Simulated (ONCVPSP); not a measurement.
**Nickel: generating and testing an ONCV potential**

Do these settings give a usable potential? It is generated, then checked for transferability, scattering, ghosts and hardness.

The numbers are computed with ONCVPSP 4.0.1.1 (patched build) (PBE, scalar-relativistic, spin-unpolarised reference atom).

## 1. The atom and the settings

The settings as typed:

| Quantity | Value |
| --- | --- |
| element | nickel (Ni, Z = 28) |
| type | optimised norm-conserving Vanderbilt (ONCV) |
| frozen core | [Ne] |
| valence charge | 18 |
| reference configuration | 3s2 3p6 3d8 4s2 |
| partial waves | 3s+4s: rc 1.10 bohr, ncon 4, nbas 7, qcut 9.6 1/bohr, 2 projectors; 3p: rc 0.90 bohr, ncon 4, nbas 8, qcut 14.3 1/bohr, 2 projectors, debl 0.9 Ha; 3d: rc 1.65 bohr, ncon 5, nbas 9, qcut 11.2 1/bohr, 2 projectors, debl 1.7 Ha |
| local potential | polynomial inside 0.80 bohr (lpopt 4, dvloc0 0 Ha) |
| core correction | not asked for |

## 2. Generation

File Ni.dat:

```
# ATOM AND REFERENCE CONFIGURATION
# atsym  z   nc   nv     iexc    psfile
  Ni 28.00    3    4        4      upf
#
#   n    l    f
    1    0    2.00
    2    0    2.00
    2    1    6.00
    3    0    2.00
    3    1    6.00
    3    2    8.00
    4    0    2.00
#
# PSEUDOPOTENTIAL AND OPTIMIZATION
# lmax
    2
#
#   l,   rc,      ep,       ncon, nbas, qcut
    0    1.10    0.00    4    7    9.60
    1    0.90    0.00    4    8   14.30
    2    1.65    0.00    5    9   11.20
#
# LOCAL POTENTIAL
# lloc, lpopt,  rc(5),   dvloc0
    4    4    0.80    0.00
#
# VANDERBILT-KLEINMAN-BYLANDER PROJECTORs
# l, nproj, debl
    0    2    0.60
    1    2    0.90
    2    2    1.70
#
# MODEL CORE CHARGE
# icmod, fcfact, rcfact
    0    0.00    0.00
#
# LOG DERIVATIVE ANALYSIS
# epsh1, epsh2, depsh
   -6.00    5.00    0.04
#
# OUTPUT GRID
# rlmax, drl
    6.00    0.01
#
# TEST CONFIGURATIONS
# ncnf
    4
# nvcnf
#   n    l    f
    4
    3    0    2.00
    3    1    6.00
    3    2    8.00
    4    0    1.00
#
    4
    3    0    2.00
    3    1    6.00
    3    2    8.00
    4    0    0.00
#
    4
    3    0    2.00
    3    1    6.00
    3    2    7.00
    4    0    0.00
#
    5
    3    0    2.00
    3    1    6.00
    3    2    7.00
    4    0    2.00
    4    1    1.00
#
```

On the command line:

```console
oncvpsp.x < Ni.dat > Ni.out
```

The output, Ni.out (without the consistency checks and plot data):

```text
ONCVPSP  (Optimized Norm-Conservinng Vanderbilt PSeudopotential)
scalar-relativistic version 4.0.1.1, modified

#   n    l    f        energy (Ha)
    1    0    2.00    -3.0179302E+02
    2    0    2.00    -3.6081658E+01
    2    1    6.00    -3.1041524E+01
    3    0    2.00    -4.0813551E+00
    3    1    6.00    -2.6234603E+00
    3    2    8.00    -3.2611809E-01
    4    0    2.00    -2.0737762E-01

Reference configufation results
  iterations    31
  all-electron total energy (Ha)   -1.52053716D+03

Begin loop to  construct optimized pseudo wave functions
and semi-local pseudopoentials for all angular momenta

Calculating optimized projector #   1

 for l=   0

    Fraction of norm inside rc  0.897007
    Optimizing pswf for qcut=   9.61 a_B^-1,  ecut=  46.18 Ha
    Residual kinetic energy error=  1.16D-04 Ha

    Energy error per electron        Cutoff
         Ha          eV             Ha
         0.01000     0.27211       29.81
         0.00100     0.02721       38.70
         0.00010     0.00272       48.22
         0.00001     0.00027      104.08

Calculating optimized projector #   2

 for l=   0

    Fraction of norm inside rc  0.029163
    Optimizing pswf for qcut=   9.61 a_B^-1,  ecut=  46.18 Ha
    Residual kinetic energy error=  3.94D-05 Ha

    Energy error per electron        Cutoff
         Ha          eV             Ha
         0.01000     0.27211       10.97
         0.00100     0.02721       33.02
         0.00010     0.00272       42.59
         0.00001     0.00027       69.20

WARNING wellstate: negative energy specified for n= 4 l=  1
WARNING scattering state with energy  0.25000000
WARNING will be used for the first projector

   Wellstate for l =  1  n =  4
     eigenvalue =   0.2500
     asymptotic potential =   0.7500
     half-point radius =  3.2325

Calculating optimized projector #   1

 for l=   1

    Fraction of norm inside rc  0.702896
    Optimizing pswf for qcut=  14.30 a_B^-1,  ecut= 102.22 Ha
    Residual kinetic energy error=  2.08D-06 Ha

    Energy error per electron        Cutoff
         Ha          eV             Ha
         0.01000     0.27211       30.57
         0.00100     0.02721       60.27
         0.00010     0.00272       80.43
         0.00001     0.00027       93.41

Calculating optimized projector #   2

 for l=   1

    Fraction of norm inside rc  0.041035
    Optimizing pswf for qcut=  14.30 a_B^-1,  ecut= 102.22 Ha
    Residual kinetic energy error=  4.15D-07 Ha

    Energy error per electron        Cutoff
         Ha          eV             Ha
         0.01000     0.27211       23.46
         0.00100     0.02721       32.58
         0.00010     0.00272       65.66
         0.00001     0.00027       84.98

   Wellstate for l =  2  n =  5
     eigenvalue =   1.3739
     asymptotic potential =   1.8739
     half-point radius =  4.4249

Calculating optimized projector #   1

 for l=   2

    Fraction of norm inside rc  0.874242
    Optimizing pswf for qcut=  11.20 a_B^-1,  ecut=  62.76 Ha
    Residual kinetic energy error=  5.85D-07 Ha

    Energy error per electron        Cutoff
         Ha          eV             Ha
         0.01000     0.27211       39.34
         0.00100     0.02721       46.47
         0.00010     0.00272       52.35
         0.00001     0.00027       56.92

Calculating optimized projector #   2

 for l=   2

    Fraction of norm inside rc  0.086644
    Optimizing pswf for qcut=  11.20 a_B^-1,  ecut=  62.76 Ha
    Residual kinetic energy error=  1.25D-06 Ha

    Energy error per electron        Cutoff
         Ha          eV             Ha
         0.01000     0.27211       36.49
         0.00100     0.02721       45.47
         0.00010     0.00272       52.62
         0.00001     0.00027       58.06

Construct Vanderbilt / Kleinmman-Bylander projectors

B matrix Hermiticity error, ll=   0
   1   2    4.2451E-04

  Orthonormal projector coefficients  1.4590E+01  3.0816E+00

B matrix Hermiticity error, ll=   1
   1   2    3.6342E-04

  Orthonormal projector coefficients  4.4668E+00  5.9330E-01

B matrix Hermiticity error, ll=   2
   1   2   -1.4368E-04

  Orthonormal projector coefficients -5.9198E+00 -2.5446E+00

Pseudoatom total energy -165.399912

Diagnostic tests using Vanderbilt-Kleinman-Bylander pseudopotentials
  1 or more projectors used as specified by nproj input data

   l    rcore       rmatch      e in        delta e   norm test  slope test

   0   1.1027788   1.1362616  -4.0813551   0.0000003   1.0002135   1.0002132
   0   1.1027788   1.1362616  -0.2073776   0.0000087   1.0000757   1.0000636

   1   0.9052219   0.9327064  -2.6234603  -0.0000250   1.0001952   1.0002560
   1   0.9052219   0.9327064   0.2500000   0.0000835   1.0004451   1.0004451

   2   1.6563462   1.7066364  -0.3261181  -0.0000017   1.0001147   1.0001236
   2   1.6563462   1.7066364   1.3738819   0.0000236   1.0001604   1.0001604

 Testing for bound ghosts
   n   l    E NL Schr. Eq   E Basis Diag.   E Cutoff

   1   0       -4.081355       -4.081340    155.78
   2   0       -0.207369        0.079356    155.78

   2   1       -2.623485       -2.621910    369.13

   3   2       -0.326120       -0.325460    161.76

 Testing for highly-localized positive-energy ghosts
       l    <radius>/rc     E Basis Diag.   E Cutoff

Test configuration 0

   n   l     f        eae           eps        diff
   1   0  2.0000 -301.79302479
   2   0  2.0000  -36.08165790
   2   1  6.0000  -31.04152425
   3   0  2.0000   -4.08135507   -4.08135473    3.37D-07
   3   1  6.0000   -2.62346029   -2.62348534   -2.50D-05
   3   2  8.0000   -0.32611809   -0.32611982   -1.73D-06
   4   0  2.0000   -0.20737762   -0.20736893    8.69D-06

    Total energies and differences
      AE_ref= -1.52053716D+03  AE_tst= -1.52053716D+03  dif=  0.00D+00
      PS_ref= -1.65399912D+02  PS_tst= -1.65399912D+02  dif= -1.42D-13
      PSP excitation error=  1.42D-13

Test configuration 1

   n   l     f        eae           eps        diff
   1   0  2.0000 -302.12970706
   2   0  2.0000  -36.41105929
   2   1  6.0000  -31.37153017
   3   0  2.0000   -4.41610021   -4.41627786   -1.78D-04
   3   1  6.0000   -2.95872329   -2.95883755   -1.14D-04
   3   2  8.0000   -0.65871516   -0.65934212   -6.27D-04
   4   0  1.0000   -0.48450941   -0.48433746    1.72D-04

    Total energies and differences
      AE_ref= -1.52053716D+03  AE_tst= -1.52019455D+03  dif=  3.43D-01
      PS_ref= -1.65399912D+02  PS_tst= -1.65057345D+02  dif=  3.43D-01
      PSP excitation error=  4.37D-05

Test configuration 2

   n   l     f        eae           eps        diff
   1   0  2.0000 -302.52322818
   2   0  2.0000  -36.79354193
   2   1  6.0000  -31.75492161
   3   0  2.0000   -4.80484065   -4.80552350   -6.83D-04
   3   1  6.0000   -3.34774717   -3.34823020   -4.83D-04
   3   2  8.0000   -1.04241554   -1.04405605   -1.64D-03

    Total energies and differences
      AE_ref= -1.52053716D+03  AE_tst= -1.51955692D+03  dif=  9.80D-01
      PS_ref= -1.65399912D+02  PS_tst= -1.64419951D+02  dif=  9.80D-01
      PSP excitation error=  2.80D-04

Test configuration 3

   n   l     f        eae           eps        diff
   1   0  2.0000 -303.27509033
   2   0  2.0000  -37.56643301
   2   1  6.0000  -32.52586860
   3   0  2.0000   -5.53382286   -5.53340448    4.18D-04
   3   1  6.0000   -4.06840434   -4.06799830    4.06D-04
   3   2  7.0000   -1.72953876   -1.72529844    4.24D-03

    Total energies and differences
      AE_ref= -1.52053716D+03  AE_tst= -1.51818005D+03  dif=  2.36D+00
      PS_ref= -1.65399912D+02  PS_tst= -1.63043539D+02  dif=  2.36D+00
      PSP excitation error=  7.41D-04

Test configuration 4

   n   l     f        eae           eps        diff
   1   0  2.0000 -302.10576411
   2   0  2.0000  -36.42177835
   2   1  6.0000  -31.37902253
   3   0  2.0000   -4.38657161   -4.38395628    2.62D-03
   3   1  6.0000   -2.92183820   -2.91976130    2.08D-03
   3   2  7.0000   -0.59568835   -0.58963987    6.05D-03
   4   0  2.0000   -0.29677667   -0.29717184   -3.95D-04
   4   1  1.0000   -0.09620227   -0.09625689   -5.46D-05

    Total energies and differences
      AE_ref= -1.52053716D+03  AE_tst= -1.52014964D+03  dif=  3.88D-01
      PS_ref= -1.65399912D+02  PS_tst= -1.65014798D+02  dif=  3.85D-01
      PSP excitation error=  2.41D-03
```

Run time: 3.8 s. Hardware: 1 thread of Intel Xeon 6975P-C, shared host.

The projector energies used in the p channel were -2.623, 0.250 Ha; the program set a typed value aside.

All-electron and pseudo partial waves u(r) = r·R(r), from the program's wave files:

| r (bohr) | 3s AE | 3s PS | 3p AE | 3p PS |
| --- | --- | --- | --- | --- |
| 0.082 | -0.1468 | 0.1905 | -0.5234 | 0.0502 |
| 0.165 | -0.6925 | 0.3872 | -0.5812 | 0.1948 |
| 0.248 | -0.3761 | 0.5868 | -0.1507 | 0.4095 |
| 0.330 | 0.2230 | 0.7787 | 0.3676 | 0.6533 |
| 0.413 | 0.7579 | 0.9533 | 0.7912 | 0.8886 |
| 0.495 | 1.1028 | 1.0903 | 1.0604 | 1.0715 |
| 0.578 | 1.2687 | 1.1786 | 1.1935 | 1.1819 |
| 0.660 | 1.2963 | 1.2078 | 1.2214 | 1.2127 |
| 0.742 | 1.2370 | 1.1799 | 1.1815 | 1.1787 |
| 0.825 | 1.1274 | 1.1015 | 1.0997 | 1.0993 |
| 0.908 | 0.9959 | 0.9884 | 0.9971 | 0.9969 |
| 0.990 | 0.8621 | 0.8609 | 0.8885 | 0.8884 |
| 1.072 | 0.7342 | 0.7341 | 0.7812 | 0.7810 |
| 1.155 | 0.6165 | 0.6164 | 0.6786 | 0.6785 |
| 1.238 | 0.5126 | 0.5125 | 0.5848 | 0.5847 |
| 1.320 | 0.4241 | 0.4240 | 0.5018 | 0.5017 |
| 1.402 | 0.3487 | 0.3486 | 0.4284 | 0.4284 |
| 1.485 | 0.2847 | 0.2846 | 0.3637 | 0.3636 |
| 1.568 | 0.2314 | 0.2314 | 0.3077 | 0.3076 |
| 1.650 | 0.1880 | 0.1880 | 0.2602 | 0.2601 |
| 1.733 | 0.1519 | 0.1519 | 0.2190 | 0.2190 |
| 1.815 | 0.1228 | 0.1228 | 0.1845 | 0.1844 |
| 1.898 | 0.0988 | 0.0988 | 0.1548 | 0.1548 |
| 1.980 | 0.0796 | 0.0796 | 0.1300 | 0.1300 |
| 2.062 | 0.0640 | 0.0640 | 0.1091 | 0.1091 |
| 2.145 | 0.0513 | 0.0512 | 0.0912 | 0.0912 |

## 3. The configuration tests of the same run

Energies count from the reference configuration 3s2 3p6 3d8 4s2; the error is all-electron less pseudo.

| valence configuration | charge | ΔE all-electron (eV) | error AE − PS (meV) |
| --- | --- | --- | --- |
| 3s2 3p6 3d8 4s1 | +1 | 9.323 | +1.2 |
| 3s2 3p6 3d8 4s0 | +2 | 26.674 | +7.6 |
| 3s2 3p6 3d7 4s0 | +3 | 64.140 | +20 |
| 3s2 3p6 3d7 4s2 4p1 | 0 | 10.545 | +66 |

## 4. Logarithmic derivatives

Taken from the files of the generation run. The phase is arctan(r·R′/R) of the radial function R, unwrapped, with energies in Ha. A pole is an energy at which the radial function vanishes at the test radius. The pseudo phase is shifted by a multiple of π to meet the all-electron one at the reference energy. Levels narrower than the energy grid can be missing from the poles. The last column is the largest difference on the grid between −0.5 and +0.5 Ha.

```tsv
channel	radius (bohr)	reference (Ha)	poles AE	poles PS	window around the reference with phases within 0.05 rad (Ha)	largest difference near zero (rad)
s	1.12	-0.21	-2.71	-2.71	the whole range	0.000
p	0.92	-2.62	1.29	1.29	the whole range	0.000
d	1.68	-0.33	-0.00	-0.00	the whole range	0.000
```

Phases (rad) along the scan:

| E (Ha) | d AE | d PS | s AE | s PS |
| --- | --- | --- | --- | --- |
| -5.96 | 1.365 | 1.365 | 0.460 | 0.460 |
| -5.40 | 1.353 | 1.353 | -0.161 | -0.161 |
| -4.84 | 1.338 | 1.338 | -0.828 | -0.828 |
| -4.28 | 1.320 | 1.320 | -1.200 | -1.200 |
| -3.72 | 1.297 | 1.297 | -1.392 | -1.392 |
| -3.16 | 1.267 | 1.267 | -1.506 | -1.506 |
| -2.60 | 1.224 | 1.224 | -1.585 | -1.585 |
| -2.04 | 1.157 | 1.157 | -1.645 | -1.645 |
| -1.48 | 1.026 | 1.026 | -1.696 | -1.696 |
| -0.92 | 0.602 | 0.602 | -1.744 | -1.744 |
| -0.36 | -1.121 | -1.121 | -1.790 | -1.790 |
| 0.20 | -1.696 | -1.696 | -1.840 | -1.840 |
| 0.76 | -1.956 | -1.956 | -1.896 | -1.896 |
| 1.32 | -2.315 | -2.315 | -1.962 | -1.962 |
| 1.88 | -3.103 | -3.102 | -2.047 | -2.047 |
| 2.44 | -3.944 | -3.943 | -2.160 | -2.160 |
| 3.00 | -4.303 | -4.303 | -2.320 | -2.320 |
| 3.56 | -4.467 | -4.467 | -2.554 | -2.556 |
| 4.12 | -4.562 | -4.561 | -2.889 | -2.893 |
| 4.68 | -4.626 | -4.624 | -3.295 | -3.301 |

## 5. Plane-wave cutoff and ghosts

Read off the output, the cutoffs (Ha) at which the residual kinetic energy of the hardest occupied pseudo-wave falls to 1 and 0.1 mHa per electron: 60 Ha and 80 Ha.

The program's own ghost test: no bound ghost flagged; no localised positive-energy state flagged.

Cutoff (Ha) at which the first wave of each channel reaches a given error (Ha per electron):

| error | s | p | d |
| --- | --- | --- | --- |
| 1.0e-02 | 29.8 | 30.6 | 39.3 |
| 3.2e-03 | 34.6 | 35.5 | 43.2 |
| 1.0e-03 | 38.7 | 60.3 | 46.5 |
| 3.2e-04 | 42.5 | 72.1 | 49.8 |
| 1.0e-04 | 48.2 | 80.4 | 52.3 |
| 3.2e-05 | 90.2 | 87.3 | 54.9 |
| 1.0e-05 | 104.1 | 93.4 | 56.9 |

## 6. Outcome

```
                                                quantity                             value
  cutoffs for 1 and 0.1 mHa per electron, occupied waves                   60 Ha and 80 Ha
                                            bound ghosts                        none found
                                          GHOST(+) flags                none at low energy
                            largest test error (AE − PS)  +66 meV, for 3s2 3p6 3d7 4s2 4p1
largest phase difference near zero energy, channels read                         0.000 rad
                 projector energies reset by the program               p: -2.623, 0.250 Ha
```

**Reading.** By total energies transferability is fair: the largest error is 66 meV on 10.5 eV, for 3s2 3p6 3d7 4s2 4p1. The potential is hard: the looser tolerance needs 60 Ha. At the looser tolerance the 3p wave is the slowest; 3d needs 46 Ha. No bound ghost shows below the valence levels. Near zero energy the phases of the channels with partial waves agree within 0.001 rad. All of this concerns the isolated atom, not yet a solid.
